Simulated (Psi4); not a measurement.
# CH4Sb (SMILES [CH3][SbH]): U-wB97X-D/def2-TZVPD (core potential, sweep point 3)

Aim: the vertical ionisation energy of CH4Sb at U-wB97X-D/def2-TZVPD (core potential, sweep point 3), from 2 runs. 

Program for the calculation: Psi4 1.11.

4 further runs of the same task are left out: 4 set aside as unsound or not needed.

**1. The molecule**

CH4Sb: 6 atoms, total charge 0, spin state doublet. As SMILES, `[CH3][SbH]`. The shape is that of a PBE0-D4/def2-TZVP optimisation.

Bond lengths: C1–Sb2 2.162 Å, C1–H3 1.090 Å, C1–H4 1.089 Å, C1–H5 1.090 Å, Sb2–H6 1.716 Å. Angles: C1–Sb2–H6 92.8°, Sb2–C1–H3 109.9°, Sb2–C1–H4 109.1°, Sb2–C1–H5 109.9°, H3–C1–H4 109.4°, H3–C1–H5 109.1°, H4–C1–H5 109.5°.

**2. The energy at U-wB97X-D/def2-TZVPD (core potential, sweep point 3)**

The input, ch4sb.inp:

```
memory 1.6 GB

molecule {
  0 2
  C     -0.222200    -0.364200    -0.463900
  Sb     0.247900     0.031100     1.609100
  H     -0.906500     0.396400    -0.840600
  H     -0.691100    -1.344500    -0.542000
  H      0.690200    -0.349600    -1.060500
  H      0.924000     1.566800     1.251600
  units angstrom
  symmetry c1
}

set {
  basis                def2-TZVPD
  reference            uks
  puream               true
  scf_type             pk
  dft_radial_points    35
  dft_spherical_points 110
  maxiter              150
}

E, wfn = energy("wb97x-d", return_wfn=True)
```

On the command line:

```
$ psi4 ch4sb.inp ch4sb.out -n 1
```

ch4sb.out:

```text
[...]
    !!!  WARNING: ECP capability is in beta. Please check occupations closely.  !!!
[...]
  Running in c1 symmetry.
[...]
  Nuclear repulsion =   65.498277813028523
[...]
  Multiplicity = 2
[...]
  Nalpha       = 17
  Nbeta        = 16
[...]
    Number of basis functions: 129
[...]
   @UKS iter   1:  -280.44274890430466   -1.58121e+00   6.78482e-03 DIIS/ADIIS
[...]
   @UKS iter   9:  -280.80400574771807   -3.72557e-08   4.00609e-07 DIIS
[...]
   @S^2 Observed:                7.524603742E-01
[...]
    Orbital Energies [Eh]
    ---------------------
    Alpha Occupied:
       1A    -10.284719     2A     -5.816554     3A     -4.039308
       4A     -4.036356     5A     -4.032500     6A     -1.381605
       7A     -1.380799     8A     -1.377926     9A     -1.377373
      10A     -1.374894    11A     -0.798320    12A     -0.628898
      13A     -0.497876    14A     -0.497074    15A     -0.395929
      16A     -0.344578    17A     -0.276013
    Alpha Virtual:
      18A      0.044870    19A      0.062721    20A      0.088044
      21A      0.119045    22A      0.122088    23A      0.133274
      24A      0.140650    25A      0.146142    26A      0.156523
[...]
  @UKS Final Energy:  -280.80400574771807
   => Energetics <=
    Nuclear Repulsion Energy =             65.4982778130285226
    One-Electron Energy =                -603.9166979872335332
    Two-Electron Energy =                 275.6233902274105958
    DFT Exchange-Correlation Energy =     -18.0074826488643076
    Empirical Dispersion Energy =          -0.0014931520592998
    VV10 Nonlocal Energy =                  0.0000000000000000
    Total Energy =                       -280.8040057477180653
[...]
 Multipole Moments:
 ------------------------------------------------------------------------------------
     Multipole            Electronic (a.u.)      Nuclear  (a.u.)        Total (a.u.)
 ------------------------------------------------------------------------------------
 L = 1.  Multiply by 2.5417464519 to convert [e a0] to [Debye]
 Dipole X            :          4.0640710           -4.1561181           -0.0920472
 Dipole Y            :          1.9903289           -2.1147617           -0.1244328
 Dipole Z            :         22.8464932          -23.0894279           -0.2429347
 Magnitude           :                                                    0.2880511
[...]
```

Wall time 22 s (1 thread of AMD EPYC 7R43 (Zen 3), shared host); peak memory 1.1 GiB.

**3. The singlet cation**

The input, calc.dat:

```
memory 1.6 GB

molecule system {
  1 1
  C     -0.222200    -0.364200    -0.463900
  Sb     0.247900     0.031100     1.609100
  H     -0.906500     0.396400    -0.840600
  H     -0.691100    -1.344500    -0.542000
  H      0.690200    -0.349600    -1.060500
  H      0.924000     1.566800     1.251600
  symmetry c1
}

set basis def2-TZVPD
set reference rks
set puream true
set scf_type pk
set dft_radial_points 35
set dft_spherical_points 110

E, wfn = energy("wb97x-d", return_wfn=True)
print_variables()
```

On the command line:

```
$ psi4 calc.dat calc.out -n 1
```

calc.out:

```text
[...]
    !!!  WARNING: ECP capability is in beta. Please check occupations closely.  !!!
[...]
  Running in c1 symmetry.
[...]
  Nuclear repulsion =   65.498277813028523
[...]
  Multiplicity = 1
[...]
  Nalpha       = 16
  Nbeta        = 16
[...]
    Number of basis functions: 129
[...]
   @RKS iter   1:  -280.27781306122591   -1.41627e+00   5.77031e-03 ADIIS/DIIS
[...]
   @RKS iter   8:  -280.51014081822592   -2.68088e-07   8.43527e-07 DIIS
[...]
    Orbital Energies [Eh]
    ---------------------
    Doubly Occupied:
       1A    -10.496757     2A     -6.106564     3A     -4.338905
       4A     -4.321570     5A     -4.317428     6A     -1.678737
       7A     -1.674151     8A     -1.670571     9A     -1.658399
      10A     -1.655819    11A     -1.012019    12A     -0.867609
      13A     -0.702003    14A     -0.699586    15A     -0.626797
      16A     -0.579003
[...]
  @RKS Final Energy:  -280.51014081822592
   => Energetics <=
    Nuclear Repulsion Energy =             65.4982778130285226
    One-Electron Energy =                -595.3217705859153739
    Two-Electron Energy =                 267.1939110809653357
    DFT Exchange-Correlation Energy =     -17.8790659742450693
    Empirical Dispersion Energy =          -0.0014931520592998
    VV10 Nonlocal Energy =                  0.0000000000000000
    Total Energy =                       -280.5101408182259206
[...]
 Multipole Moments:
 ------------------------------------------------------------------------------------
     Multipole            Electronic (a.u.)      Nuclear  (a.u.)        Total (a.u.)
 ------------------------------------------------------------------------------------
 L = 1.  Multiply by 2.5417464519 to convert [e a0] to [Debye]
 Dipole X            :          4.0938024           -4.1561181           -0.0623158
 Dipole Y            :          2.1211830           -2.1147617            0.0064213
 Dipole Z            :         22.6118236          -23.0894279           -0.4776043
 Magnitude           :                                                    0.4816953
[...]
```

It took 16 s on 1 thread of AMD EPYC 7R43 (Zen 3), shared host; peak memory 1.1 GiB.

**4. Summary of results**

At U-wB97X-D/def2-TZVPD (core potential, sweep point 3):

```
                                          quantity          value
                       doublet CH4Sb: total energy  -280.80401 Eh
                      doublet CH4Sb: dipole moment         0.73 D
 doublet CH4Sb: HOMO energy (highest over α and β)       -7.51 eV
  doublet CH4Sb: LUMO energy (lowest over α and β)       -1.43 eV
                  doublet CH4Sb: dispersion energy   -3.92 kJ/mol
                               doublet CH4Sb: ⟨S²⟩          0.752
                      singlet cation: total energy  -280.51014 Eh
                       singlet cation: HOMO energy      -15.76 eV
                       singlet cation: LUMO energy       -8.54 eV
                     singlet cation: HOMO–LUMO gap        7.22 eV
                 singlet cation: dispersion energy   -3.92 kJ/mol
vertical ionisation energy (to the singlet cation)       7.996 eV
```

The vertical ionisation energy comes to 8.00 eV (772 kJ/mol). Only the singlet of the ionised species was computed; a triplet could lie lower.
